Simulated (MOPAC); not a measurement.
# C2H5FSSi (SMILES C[Si]1(F)CS1): MNDOD

Aim: the energy difference between two shapes of C2H5FSSi at MNDOD, from 2 runs. 

The calculation is run with MOPAC 23.2.5.

6 further runs of the same task are left out: 1 that didn't finish, 5 set aside as unsound or not needed.

## (1) The structure to begin with

C2H5FSSi has 10 atoms, charge 0, and is taken as a singlet. As SMILES, `C[Si]1(F)CS1`. The shape is that of a GFN2-xTB optimisation.

Bond lengths: C1–Si2 1.877 Å, Si2–F3 1.615 Å, Si2–C4 1.863 Å, Si2–S5 2.125 Å, C4–S5 1.881 Å, C1–H6 1.086 Å, C1–H7 1.086 Å, C1–H8 1.085 Å, C4–H9 1.079 Å, C4–H10 1.080 Å. Some angles: C1–Si2–F3 109.7°, C1–Si2–C4 127.5°, C1–Si2–S5 124.1°, F3–Si2–C4 114.4°, F3–Si2–S5 116.1°, C4–Si2–S5 55.8°, Si2–C4–S5 69.2°, Si2–S5–C4 55.0°, Si2–C1–H6 110.6°, Si2–C1–H7 110.4°.

## (2) The response to a field at MNDOD

The input, input.mop:

```
MNDOD 1SCF STATIC AUX(PRECISION=6) THREADS=1


C      0.376860 +1    -0.977020 +1     1.276700 +1
Si     0.464710 +1     0.287810 +1    -0.108030 +1
F      1.974830 +1     0.369130 +1    -0.674420 +1
C     -0.850810 +1     0.688170 +1    -1.364390 +1
S     -0.643760 +1     2.100500 +1    -0.139850 +1
H      0.735220 +1    -1.943300 +1     0.935300 +1
H      0.998270 +1    -0.667590 +1     2.112090 +1
H     -0.638410 +1    -1.096340 +1     1.639050 +1
H     -1.837960 +1     0.254830 +1    -1.309090 +1
H     -0.578960 +1     0.983800 +1    -2.367370 +1
```

On the command line:

```
$ mopac input.mop
```

input.out:

```text
MOPAC v23.2.5
MNDOD CALCULATION RESULTS
[...]
           Empirical Formula: C2 H5 Si F S  =    10 atoms
      MOLECULAR POINT GROUP   :   C1
[...]
     SCF FIELD WAS ACHIEVED
[...]
          FINAL HEAT OF FORMATION =        -94.35053 KCAL/MOL =    -394.76260 KJ/MOL
          COSMO AREA              =        131.31 SQUARE ANGSTROMS
          COSMO VOLUME            =        123.63 CUBIC ANGSTROMS
          IONIZATION POTENTIAL    =          9.606227 EV
          HOMO LUMO ENERGIES (EV) =         -9.606  0.398
          NO. OF FILLED LEVELS    =         15
          MOLECULAR WEIGHT        =        108.2054         POINT GROUP:  C1
[...]
              NET ATOMIC CHARGES AND DIPOLE CONTRIBUTIONS
  ATOM NO.   TYPE          CHARGE      No. of ELECS.   s-Pop       p-Pop       d-Pop
    1          C          -0.200905        4.2009     1.23957     2.96134
    2         Si           0.613683        3.3863     0.98229     1.85831     0.54572
    3          F          -0.223596        7.2236     1.80908     5.41452
    4          C          -0.252832        4.2528     1.27155     2.98128
    5          S          -0.203396        6.2034     1.81996     4.32408     0.05936
    6          H           0.040965        0.9590     0.95904
    7          H           0.046793        0.9532     0.95321
    8          H           0.045407        0.9546     0.95459
    9          H           0.063614        0.9364     0.93639
   10          H           0.070268        0.9297     0.92973
 DIPOLE           X         Y         Z       TOTAL
 POINT-CHG.     0.020    -1.855     0.785     2.014
 HYBRID        -0.076    -0.757    -0.316     0.824
 SUM           -0.056    -2.611     0.469     2.654
[...]
          CARTESIAN COORDINATES
    NO.       ATOM         X         Y         Z
     1         C        1.7376   -1.4092    0.0596
     2        Si        0.4881   -0.0155   -0.0867
     3         F        1.2087    1.3952    0.2273
     4         C       -0.9497    0.1005   -1.2652
     5         S       -1.5492   -0.1739    0.4961
     6         H        2.5862   -1.2322   -0.5940
     7         H        2.1100   -1.4784    1.0776
     8         H        1.2963   -2.3646   -0.2025
     9         H       -1.2211   -0.7211   -1.9107
    10         H       -1.2656    1.0586   -1.6518
[...]
 * JOB ENDED NORMALLY *
[...]
```

Wall time 0.2 s (1 thread of Arm Neoverse N1, shared host).

## (3) The distorted shape, same level

The input, mol.mop:

```
MNDOD STATIC 1SCF AUX(PRECISION=6) T=10M THREADS=1
C2H5FSSi

C      0.376860 1    -0.977020 1     1.276700 1
Si     0.575305 1     0.106954 1    -0.104855 1
F      1.974830 1     0.369130 1    -0.674420 1
C     -0.850810 1     0.688170 1    -1.364390 1
S     -0.643760 1     2.100500 1    -0.139850 1
H      0.735220 1    -1.943300 1     0.935300 1
H      0.998270 1    -0.667590 1     2.112090 1
H     -0.638410 1    -1.096340 1     1.639050 1
H     -1.837960 1     0.254830 1    -1.309090 1
H     -0.578960 1     0.983800 1    -2.367370 1
```

On the command line:

```
$ mopac mol.mop
```

mol.out:

```text
MOPAC v23.2.5
MNDOD CALCULATION RESULTS
[...]
           Empirical Formula: C2 H5 Si F S  =    10 atoms
      MOLECULAR POINT GROUP   :   C1
[...]
     SCF FIELD WAS ACHIEVED
[...]
          FINAL HEAT OF FORMATION =        -65.94845 KCAL/MOL =    -275.92832 KJ/MOL
          COSMO AREA              =        131.57 SQUARE ANGSTROMS
          COSMO VOLUME            =        124.96 CUBIC ANGSTROMS
          IONIZATION POTENTIAL    =          8.836826 EV
          HOMO LUMO ENERGIES (EV) =         -8.837  0.095
          NO. OF FILLED LEVELS    =         15
          MOLECULAR WEIGHT        =        108.2054         POINT GROUP:  C1
[...]
              NET ATOMIC CHARGES AND DIPOLE CONTRIBUTIONS
  ATOM NO.   TYPE          CHARGE      No. of ELECS.   s-Pop       p-Pop       d-Pop
    1          C          -0.227654        4.2277     1.22867     2.99898
    2         Si           0.635692        3.3643     0.97842     1.85302     0.53287
    3          F          -0.167402        7.1674     1.78703     5.38037
    4          C          -0.198922        4.1989     1.28062     2.91831
    5          S          -0.330703        6.3307     1.84453     4.43071     0.05546
    6          H           0.040760        0.9592     0.95924
    7          H           0.064241        0.9358     0.93576
    8          H           0.075381        0.9246     0.92462
    9          H           0.051046        0.9490     0.94895
   10          H           0.057561        0.9424     0.94244
 DIPOLE           X         Y         Z       TOTAL
 POINT-CHG.     1.202    -3.545     0.805     3.828
 HYBRID         0.005    -0.823    -0.175     0.842
 SUM            1.207    -4.368     0.630     4.575
[...]
          CARTESIAN COORDINATES
    NO.       ATOM         X         Y         Z
     1         C        1.6814   -1.4164    0.0915
     2        Si        0.6399   -0.0049   -0.1230
     3         F        1.1558    1.3888    0.2558
     4         C       -0.9889    0.0992   -1.2606
     5         S       -1.6077   -0.1755    0.4940
     6         H        2.5372   -1.2404   -0.5529
     7         H        2.0428   -1.4871    1.1133
     8         H        1.2412   -2.3708   -0.1761
     9         H       -1.2549   -0.7214   -1.9096
    10         H       -1.2989    1.0582   -1.6497
[...]
 * JOB ENDED NORMALLY *
[...]
```

It took 0.18 s on 1 thread of Arm Neoverse N1, shared host.

## (4) Outcome

At MNDOD:

```
                              quantity           value
            first shape: dipole moment          2.65 D
              first shape: HOMO energy        -9.61 eV
              first shape: LUMO energy         0.40 eV
            first shape: HOMO–LUMO gap        10.00 eV
        first shape: heat of formation  -94.4 kcal/mol
        distorted shape: dipole moment          4.58 D
          distorted shape: HOMO energy        -8.84 eV
          distorted shape: LUMO energy         0.10 eV
        distorted shape: HOMO–LUMO gap         8.93 eV
    distorted shape: heat of formation  -65.9 kcal/mol
energy change with the atoms displaced        1.232 eV
```

**Reading.** With the atoms displaced the energy rises by 1.23 eV (28 kcal/mol). The first shape isn't relaxed at this level, so the change isn't measured from a minimum.
